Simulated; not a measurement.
# K2AgSe2: the cost of one run

Method: DFT PBE, scalar-relativistic, plane waves, PAW.

### Step 1. The structure to begin with

Symmetry: P4/nmm, No. 129, tetragonal system. The conventional cell has a = 4.520 Å, b = 4.520 Å, c = 28.904 Å, α = 90.00°, β = 90.00°, γ = 90.00°. Around Se (site symmetry 4mm) lie 5 K at 3.34 to 3.36 Å. K (site symmetry 4mm) is surrounded by 5 Se at 3.34 to 3.36 Å. K (site symmetry 4mm) is surrounded by 5 Se at 3.34 to 3.36 Å and 4 Ag at 3.44 Å. Around Se (site symmetry 4mm) lie 4 Ag at 2.79 Å and 5 K at 3.34 to 3.36 Å. Ag (site symmetry -4m2) is surrounded by 4 Se at 2.79 Å and 4 Ag at 3.20 Å.

Coordinates:

```
Se K Ag
1.0
     4.52000    0.00000    0.00000
     0.00000    4.52000    0.00000
     0.00000    0.00000   28.90416
Se K Ag
4 4 2
Direct
  0.00000 0.50000 0.29408
  0.50000 0.00000 0.44333
  0.00000 0.50000 0.55667
  0.50000 0.00000 0.70592
  0.50000 0.00000 0.32724
  0.00000 0.50000 0.41017
  0.50000 0.00000 0.58983
  0.00000 0.50000 0.67276
  0.00000 0.00000 0.50000
  0.50000 0.50000 0.50000
```

Slab cut from the bulk at the bulk's listed lattice constants, lower half held.

### Step 2. Relaxing the atoms

input.yaml reads:

```yaml
crystal:
  lattice:
    - [4.52, 0.0, 0.0]
    - [0.0, 4.52, 0.0]
    - [0.0, 0.0, 28.9041561099]
  atoms:
    - { symbol: Se, position: [0.0, 0.5, 0.2940753561] }
    - { symbol: K, position: [0.5, 0.0, 0.3272407317] }
    - { symbol: K, position: [0.0, 0.5, 0.4101672791] }
    - { symbol: Se, position: [0.5, 0.0, 0.4433326443] }
    - { symbol: Ag, position: [0.0, 0.0, 0.5] }
    - { symbol: Ag, position: [0.5, 0.5, 0.5] }
    - { symbol: Se, position: [0.0, 0.5, 0.5566673557] }
    - { symbol: K, position: [0.5, 0.0, 0.5898327209] }
    - { symbol: K, position: [0.0, 0.5, 0.6727592683] }
    - { symbol: Se, position: [0.5, 0.0, 0.7059246439] }
basis:
  ecutwfc: 420
  fft_grid_basis: typed
kpoints:
  mp_grid: { grid: [6, 6, 1] }
hamiltonian:
  xc: pbe
scf:
  occupations: { method: gaussian, width: 0.05 }
output:
  forces: true
  eigenvalues: true
efield:
  axis: 3
  dipole_correction: true
  ramp_width: 0.04
relax:
  adjacent_minimum: "off"
  f_tol: 0.04
  max_steps: 40
  constraints: [{ sites: [0, 1, 2, 3] }]
```

Run with:

```
$ dft run input.yaml --threads 2 --pin off --max-ram 4423MiB --backend cpu --events-out ev --progress --plain --runs-dir out
```

Q: Estimate wall time and peak memory on 2 threads of AMD EPYC 7R43 (Zen 3), shared host.

About 4.9 min, with a peak of 1.2 GiB.
